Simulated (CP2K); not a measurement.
# CHClGeNO (SMILES O=C=[N][GeH][Cl]) at GFN2-xTB

Aim: the vertical ionisation energy of CHClGeNO at GFN2-xTB, from 2 runs. 

The calculation is run with CP2K 2026.2.

7 further runs of the same task are left out: 2 that didn't finish, 5 set aside as unsound or not needed. Runs told in other sessions of the task aren't counted.

### 1 The molecule

The species is CHClGeNO (6 atoms), meant as a doublet with charge 0. SMILES: `O=C=[N][GeH][Cl]`. The coordinates come from a PBE0-D4/def2-TZVP relaxation. This is one conformer, not always the lowest.

Bond lengths: O1–C2 1.162 Å, C2–N3 1.206 Å, N3–Ge4 1.829 Å, Ge4–Cl5 2.157 Å, Ge4–H6 1.550 Å. Angles: O1–C2–N3 176.3°, C2–N3–Ge4 138.6°, N3–Ge4–Cl5 107.6°, N3–Ge4–H6 105.5°, Cl5–Ge4–H6 108.2°.

### 2 The energy at GFN2-xTB

molecule.pdb

```
HETATM    1 O    MOL A   1       0.024  -1.617  -2.245  1.00  0.00           O
HETATM    2 C    MOL A   1      -0.243  -1.020  -1.285  1.00  0.00           C
HETATM    3 N    MOL A   1      -0.575  -0.454  -0.273  1.00  0.00           N
HETATM    4 Ge   MOL A   1      -0.153   1.067   0.651  1.00  0.00          GE
HETATM    5 Cl   MOL A   1       1.947   0.976   1.133  1.00  0.00          CL
HETATM    6 H    MOL A   1      -0.958   0.984   1.973  1.00  0.00           H
END
```

qs.inp

```
&FORCE_EVAL
    METHOD Quickstep
    &DFT
        MULTIPLICITY 2
        LSD T
        &QS
            METHOD XTB
            EPS_DEFAULT 1.0E-10
            &XTB
                GFN_TYPE TBLITE
                &TBLITE
                    METHOD GFN2
                &END TBLITE
                CHECK_ATOMIC_CHARGES F
            &END XTB
        &END QS
        &POISSON
            PERIODIC NONE
            POISSON_SOLVER ANALYTIC
        &END POISSON
        &SCF
            SCF_GUESS ATOMIC
            EPS_SCF 1.0E-06
            MAX_SCF 150
            ADDED_MOS 2
            &DIAGONALIZATION
                ALGORITHM STANDARD
            &END DIAGONALIZATION
            &MIXING
                METHOD DIRECT_P_MIXING
                ALPHA 0.4
            &END MIXING
            &SMEAR ON
                METHOD FERMI_DIRAC
                ELECTRONIC_TEMPERATURE [K] 300
                FIXED_MAGNETIC_MOMENT 1.0
            &END SMEAR
        &END SCF
        &PRINT
            &MOMENTS
                PERIODIC F
                REFERENCE COM
                MAX_MOMENT 1
            &END MOMENTS
            &MO ON
                ENERGIES T
                OCCUPATION_NUMBERS T
                NDIGITS 6
                &EACH
                    QS_SCF 0
                &END EACH
                ADD_LAST NUMERIC
            &END MO
            &HIRSHFELD OFF
            &END HIRSHFELD
        &END PRINT
    &END DFT
    &SUBSYS
        &CELL
            ABC 10.9 10.7 12.2
            PERIODIC NONE
        &END CELL
        &TOPOLOGY
            COORD_FILE_NAME molecule.pdb
            COORD_FILE_FORMAT PDB
            CONN_FILE_FORMAT OFF
            &CENTER_COORDINATES
            &END CENTER_COORDINATES
        &END TOPOLOGY
    &END SUBSYS
&END FORCE_EVAL
&GLOBAL
    PROJECT qs
    RUN_TYPE ENERGY
    PRINT_LEVEL MEDIUM
&END GLOBAL
```

Launch:

```
OMP_NUM_THREADS=1 cp2k.psmp -i qs.inp -o qs.out
```

What it wrote, shortened:

```text
CP2K| version string:                                       CP2K version 2026.2
[...]
 GLOBAL| Method name                                                        CP2K
[...]
 GLOBAL| Run type                                                         ENERGY
[...]
                             - Atoms:                                          6
[...]
                             - Spherical basis functions:                     31
[...]
 Number of electrons:                                                         14
[...]
  *** SCF run converged in    18 steps ***
[...]
  Fermi energy:                                                -0.32838099826823
[...]
 TB_DIPOLE| Moment [Debye]         -1.37924698       1.91064006       1.61021493
 TB_DIPOLE| Derivative [a.u.]       0.00000000       0.00000000       0.00000000
[...]
 ENERGY| Total FORCE_EVAL ( QS ) energy [hartree]            -16.170781221408017
[...]
```

Wall time 0.24 s (1 thread of Arm Neoverse V2, shared host).

### 3 The singlet cation

molecule.pdb is that of step 2.

job.inp

```
&GLOBAL
 PROJECT_NAME job
 RUN_TYPE ENERGY
 PRINT_LEVEL MEDIUM
&END GLOBAL
&FORCE_EVAL
 METHOD Quickstep
 &DFT
  CHARGE 1
  &QS
   METHOD XTB
   EPS_DEFAULT 1.0E-10
   &XTB
    GFN_TYPE TBLITE
    &TBLITE
     METHOD GFN2
    &END TBLITE
    CHECK_ATOMIC_CHARGES F
   &END XTB
  &END QS
  &POISSON
   PERIODIC NONE
   POISSON_SOLVER ANALYTIC
  &END POISSON
  &SCF
   SCF_GUESS ATOMIC
   EPS_SCF 1.0E-06
   MAX_SCF 150
   ADDED_MOS 2
   &DIAGONALIZATION
    ALGORITHM STANDARD
   &END DIAGONALIZATION
   &MIXING
    METHOD DIRECT_P_MIXING
    ALPHA 0.4
   &END MIXING
   &SMEAR ON
    METHOD FERMI_DIRAC
    ELECTRONIC_TEMPERATURE [K] 300
   &END SMEAR
  &END SCF
  &PRINT
   &MOMENTS
    PERIODIC F
    REFERENCE COM
    MAX_MOMENT 1
   &END MOMENTS
   &MO ON
    ENERGIES T
    OCCUPATION_NUMBERS T
    NDIGITS 6
    &EACH
     QS_SCF 0
    &END EACH
    ADD_LAST NUMERIC
   &END MO
   &HIRSHFELD OFF
   &END HIRSHFELD
  &END PRINT
 &END DFT
 &SUBSYS
  &CELL
   ABC 10.9 10.7 12.2
   PERIODIC NONE
  &END CELL
  &TOPOLOGY
   COORD_FILE_NAME molecule.pdb
   COORD_FILE_FORMAT PDB
   CONN_FILE_FORMAT OFF
   &CENTER_COORDINATES
   &END CENTER_COORDINATES
  &END TOPOLOGY
 &END SUBSYS
&END FORCE_EVAL
```

Launch:

```
OMP_NUM_THREADS=1 cp2k.psmp job.inp > job.out
```

What it wrote, shortened:

```text
CP2K| version string:                                       CP2K version 2026.2
[...]
 GLOBAL| Method name                                                        CP2K
[...]
 GLOBAL| Run type                                                         ENERGY
[...]
                             - Atoms:                                          6
[...]
                             - Spherical basis functions:                     31
[...]
 Number of electrons:                                                         26
[...]
  *** SCF run converged in    27 steps ***
[...]
  Fermi energy:                                                -0.62794101469099
[...]
 TB_DIPOLE| Moment [Debye]         -1.30249269       1.04994968       2.45044213
 TB_DIPOLE| Derivative [a.u.]       0.00000000       0.00000000       0.00000000
[...]
 ENERGY| Total FORCE_EVAL ( QS ) energy [hartree]            -15.682064297971117
[...]
```

Wall time 0.24 s (1 thread of Arm Neoverse V2, shared host).

### 4 Summary of results

At GFN2-xTB:

```
                                                   quantity          value
                             doublet CHClGeNO: total energy   -16.17078 Eh
doublet CHClGeNO: dipole moment (from atomic charges alone)         2.85 D
       doublet CHClGeNO: HOMO energy (highest over α and β)      -10.36 eV
        doublet CHClGeNO: LUMO energy (lowest over α and β)       -9.97 eV
                        doublet CHClGeNO: dispersion energy  -11.20 kJ/mol
                               singlet cation: total energy   -15.68206 Eh
                                singlet cation: HOMO energy      -17.92 eV
                                singlet cation: LUMO energy      -16.26 eV
                              singlet cation: HOMO–LUMO gap        1.66 eV
                          singlet cation: dispersion energy   -9.89 kJ/mol
         vertical ionisation energy (to the singlet cation)      13.299 eV
```

Removing an electron at fixed nuclei costs 13.30 eV (1283 kJ/mol). Only the singlet of the ionised species was computed; a triplet could lie lower. No empirical shift is applied, and without it xTB methods put this difference several eV too high. The dipole (doublet CHClGeNO) comes from point charges on the atoms alone, without atomic dipoles, so it is partial.
